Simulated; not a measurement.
# CH5ClFNSi2: geometry optimisation

The task: find the minimum of CH5ClFNSi2 nearest to the start.

Method: RKS PBE-D4/def2-SVP; program: unnamed code.

## Step 1: The system as given


Atoms are counted from 1 here; the program's logs count them from 0.

Bond lengths: N1–Si2 1.722 Å, N1–H7 1.026 Å, N1–H8 1.022 Å, Si2–C3 1.872 Å, Si2–H9 1.494 Å, Si2–H11 1.610 Å, C3–Cl4 1.813 Å, C3–Si5 1.986 Å, C3–H10 1.106 Å, Si5–F6 1.679 Å. Angles: Si2–N1–H7 115.4°, Si2–N1–H8 121.6°, H7–N1–H8 111.8°, N1–Si2–C3 113.9°, N1–Si2–H9 114.0°, N1–Si2–H11 113.5°, C3–Si2–H9 117.6°, C3–Si2–H11 92.0°, H9–Si2–H11 103.1°, Si2–C3–Cl4 111.0°, Si2–C3–Si5 88.3°, Si2–C3–H10 118.9°, Cl4–C3–Si5 110.3°, Cl4–C3–H10 110.4°, Si5–C3–H10 116.1°, C3–Si5–F6 93.9°.

As a file:

```
N     0.06855   -1.92160    0.51218
Si   -0.06100   -0.21058    0.65337
C     0.71003    0.72770   -0.77072
Cl    0.89608   -0.33704   -2.22616
Si   -0.96492    1.78602   -0.90284
F    -0.59212    2.75582    0.41648
H     0.27534   -2.27042   -0.43017
H    -0.55613   -2.55059    1.02147
H     0.18150    0.30603    2.03417
H     1.63673    1.30365   -0.59253
H    -1.52855    0.35404    0.30536
```

## Step 2: Relaxation

input.yaml

```yaml
crystal:
  periodic: [false, false, false]
  atoms:
    - { symbol: "N", position_ang: [0.068551, -1.921597, 0.51218] }
    - { symbol: Si, position_ang: [-0.060998, -0.210585, 0.65337] }
    - { symbol: C, position_ang: [0.710031, 0.727698, -0.770719] }
    - { symbol: Cl, position_ang: [0.896079, -0.337041, -2.226165] }
    - { symbol: Si, position_ang: [-0.964924, 1.786019, -0.90284] }
    - { symbol: F, position_ang: [-0.592124, 2.755815, 0.416485] }
    - { symbol: H, position_ang: [0.275337, -2.270425, -0.430174] }
    - { symbol: H, position_ang: [-0.556128, -2.550595, 1.021465] }
    - { symbol: H, position_ang: [0.181503, 0.306029, 2.034174] }
    - { symbol: H, position_ang: [1.636727, 1.303647, -0.592534] }
    - { symbol: H, position_ang: [-1.528554, 0.354037, 0.305359] }
basis:
  gaussian: { orbitals: def2-SVP }
hamiltonian:
  xc: pbe
  dispersion: d4
output:
  forces: true
relax:
  f_tol: 0.003
  max_steps: 120
```

Run with:

```bash
dft run input.yaml --threads 1 --pin off --max-ram 2560MiB --backend cpu --events-out ev --progress --plain --runs-dir out
```

Log:

```text
Warning: RAYON_NUM_THREADS=1 ignored (pool sized by the plan → 1); use --threads N
The last accepted step is kept in <dir> (removed where the run ends without a failure and the disk answers)
Engine: dft, aarch64-unknown-linux-gnu
Functional definition: PBE
  parameter kappa = 0.804
  parameter beta = 0.06672455060314922
  exchange = pbe_x(kappa = kappa, mu = beta*pi^2/3)
  correlation = pbe_c(beta = beta)
1355 factors; their error is unknown
mean field evaluation 1: about -33559.1671 eV, gradient 7.9e1 eV
mean field evaluation 2: about -33492.2285 eV, gradient 1.6e2 eV
mean field evaluation 4: about -33571.4477 eV, gradient 1.8e1 eV
mean field evaluation 8: about -33572.1994 eV, gradient 2.9e-1 eV
mean field evaluation 16: about -33572.0962 eV, gradient 2.4e-3 eV
mean field -33572.09621297 eV, -1233.7517798424 hartree, gradient 3.2e-5 eV, S^2 0.000000; 0 other end points of the search recorded, 0 dependent functions left out
the calculation of the forces begins
reference -33572.09625152 eV, -1233.7517812593 hartree; 36, 36 occupied and 85, 85 virtual orbitals, 1355 factors
relax step   1: F+E_penalty+E_count = -33572.44625037 eV  Δ(F+E_penalty+E_count) = +0.000e0 eV  max|allowed force component| = 1.095e-2 eV/Å  Δτ_max = 0.0000 Å  (30 SCF iters, accepted)
these checks for a lower state are left out or cut short: starts, cluster_reference, orbital_swaps, neighbouring_geometries, increment
1355 factors; their error is unknown
mean field -33572.09617862 eV, -1233.7517785804 hartree, gradient 1.0e-5 eV, S^2 0.000000; 0 other end points of the search recorded, 0 dependent functions left out
the calculation of the forces begins
reference -33572.09621718 eV, -1233.7517799972 hartree; 36, 36 occupied and 85, 85 virtual orbitals, 1355 factors
relax step   2: F+E_penalty+E_count = -33572.44626829 eV  Δ(F+E_penalty+E_count) = -1.792e-5 eV  max|allowed force component| = 6.535e-3 eV/Å  Δτ_max = 0.0024 Å  (24 SCF iters, accepted)
these checks for a lower state are left out or cut short: starts, cluster_reference, orbital_swaps, neighbouring_geometries, increment
1355 factors; their error is unknown
mean field evaluation 32: about -33572.0962 eV, gradient 1.1e-5 eV
mean field -33572.09616765 eV, -1233.7517781769 hartree, gradient 1.1e-5 eV, S^2 0.000000; 0 other end points of the search recorded, 0 dependent functions left out
the calculation of the forces begins
reference -33572.09620620 eV, -1233.7517795936 hartree; 36, 36 occupied and 85, 85 virtual orbitals, 1355 factors
relax step   3: F+E_penalty+E_count = -33572.44627955 eV  Δ(F+E_penalty+E_count) = -1.127e-5 eV  max|allowed force component| = 4.895e-3 eV/Å  Δτ_max = 0.0018 Å  (24 SCF iters, accepted)
these checks for a lower state are left out or cut short: starts, cluster_reference, orbital_swaps, neighbouring_geometries, increment
1355 factors; their error is unknown
mean field -33572.09617990 eV, -1233.7517786272 hartree, gradient 2.2e-5 eV, S^2 0.000000; 0 other end points of the search recorded, 0 dependent functions left out
the calculation of the forces begins
reference -33572.09621845 eV, -1233.7517800438 hartree; 36, 36 occupied and 85, 85 virtual orbitals, 1355 factors
relax step   4: F+E_penalty+E_count = -33572.44628683 eV  Δ(F+E_penalty+E_count) = -7.279e-6 eV  max|allowed force component| = 4.422e-3 eV/Å  Δτ_max = 0.0013 Å  (22 SCF iters, accepted)
these checks for a lower state are left out or cut short: starts, cluster_reference, orbital_swaps, neighbouring_geometries, increment
1355 factors; their error is unknown
mean field -33572.09621200 eV, -1233.7517798068 hartree, gradient 9.3e-6 eV, S^2 0.000000; 0 other end points of the search recorded, 0 dependent functions left out
the calculation of the forces begins
reference -33572.09625054 eV, -1233.7517812232 hartree; 36, 36 occupied and 85, 85 virtual orbitals, 1355 factors
relax step   5: F+E_penalty+E_count = -33572.44629173 eV  Δ(F+E_penalty+E_count) = -4.903e-6 eV  max|allowed force component| = 3.244e-3 eV/Å  Δτ_max = 0.0016 Å  (25 SCF iters, accepted)
these checks for a lower state are left out or cut short: starts, cluster_reference, orbital_swaps, neighbouring_geometries, increment
1355 factors; their error is unknown
mean field -33572.09623006 eV, -1233.7517804706 hartree, gradient 9.0e-5 eV, S^2 0.000000; 0 other end points of the search recorded, 0 dependent functions left out
the calculation of the forces begins
reference -33572.09626860 eV, -1233.7517818868 hartree; 36, 36 occupied and 85, 85 virtual orbitals, 1355 factors
relax step   6: F+E_penalty+E_count = -33572.44629264 eV  Δ(F+E_penalty+E_count) = -9.096e-7 eV  max|allowed force component| = 2.692e-3 eV/Å  Δτ_max = 0.0009 Å  (19 SCF iters, accepted)
1355 factors; their error is unknown
mean field evaluation 64: about -33572.0962 eV, gradient 5.9e-3 eV
mean field -33572.09623006 eV, -1233.7517804706 hartree, gradient 9.0e-5 eV, S^2 0.000000; 1 other end points of the search recorded, 0 dependent functions left out
the calculation of the forces begins
reference -33572.09626860 eV, -1233.7517818868 hartree; 36, 36 occupied and 85, 85 virtual orbitals, 1355 factors
Total energy: -33572.44633118 eV, -1233.7646464495 hartree
Atom 0 at     0.066076    -1.920874     0.511488 Å, force    -0.000570     0.000303     0.000060 eV/Å
Atom 1 at    -0.058277    -0.210292     0.654724 Å, force    -0.001502     0.002313     0.001992 eV/Å
Atom 2 at     0.710609     0.726255    -0.770824 Å, force    -0.000855    -0.000239    -0.000687 eV/Å
Atom 3 at     0.899195    -0.339360    -2.224538 Å, force    -0.000054    -0.000152     0.000080 eV/Å
Atom 4 at    -0.967403     1.781887    -0.901157 Å, force    -0.000505    -0.000888    -0.001819 eV/Å
Atom 5 at    -0.592765     2.754495     0.415535 Å, force     0.000699     0.000939     0.001392 eV/Å
Atom 6 at     0.277324    -2.268435    -0.430406 Å, force    -0.000103    -0.000256     0.000137 eV/Å
Atom 7 at    -0.560999    -2.549884     1.017699 Å, force     0.000437    -0.000475    -0.000232 eV/Å
Atom 8 at     0.184489     0.306461     2.035261 Å, force    -0.000182    -0.001075    -0.001917 eV/Å
Atom 9 at     1.634485     1.306599    -0.594172 Å, force    -0.000057     0.000376     0.000797 eV/Å
Atom 10 at    -1.527234     0.356150     0.306989 Å, force     0.002692    -0.000845     0.000195 eV/Å
Dipole moment:     0.002753    -0.522589     0.222273 e Å
```

Wall time 61 s (1 thread of Arm Neoverse N1, shared host); peak memory 0.18 GiB.

Relaxation path:

| step | energy from step 1 (eV) | largest force component (eV/Å) |
| --- | --- | --- |
| 1 | 0.0000 | 0.0110 |
| 2 | 0.0000 | 0.0065 |
| 3 | 0.0000 | 0.0049 |
| 4 | 0.0000 | 0.0044 |
| 5 | 0.0000 | 0.0032 |
| 6 | 0.0000 | 0.0027 |

Bonds that changed most:

| bond | before (Å) | after (Å) | change (Å) |
| --- | --- | --- | --- |
| Si2–H11 | 1.610 | 1.612 | +0.002 |
| C3–Si5 | 1.986 | 1.987 | +0.001 |
| N1–Si2 | 1.722 | 1.721 | -0.001 |
| Si2–C3 | 1.872 | 1.871 | -0.001 |
| C3–Cl4 | 1.813 | 1.812 | -0.001 |
| C3–H10 | 1.106 | 1.105 | -0.000 |
| Si2–H9 | 1.494 | 1.494 | -0.000 |
| N1–H7 | 1.026 | 1.026 | +0.000 |

## Step 3: Results

| quantity | value |
| --- | --- |
| energy gained | 0.0000 eV |
| root mean square move | 0.004 Å |
| dipole moment | 2.73 D |

**Reading.** Bond lengths: N1–Si2 1.721 Å, N1–H7 1.026 Å, N1–H8 1.022 Å, Si2–C3 1.871 Å, Si2–H9 1.494 Å, Si2–H11 1.612 Å, C3–Cl4 1.812 Å, C3–Si5 1.987 Å, C3–H10 1.105 Å, Si5–F6 1.679 Å. Angles: Si2–N1–H7 115.3°, Si2–N1–H8 121.7°, H7–N1–H8 111.9°, N1–Si2–C3 113.9°, N1–Si2–H9 114.1°, N1–Si2–H11 113.4°, C3–Si2–H9 117.7°, C3–Si2–H11 92.0°, H9–Si2–H11 103.1°, Si2–C3–Cl4 111.1°, Si2–C3–Si5 88.2°, Si2–C3–H10 119.0°, Cl4–C3–Si5 110.3°, Cl4–C3–H10 110.5°, Si5–C3–H10 115.9°, C3–Si5–F6 93.9°. No frequencies were computed here.
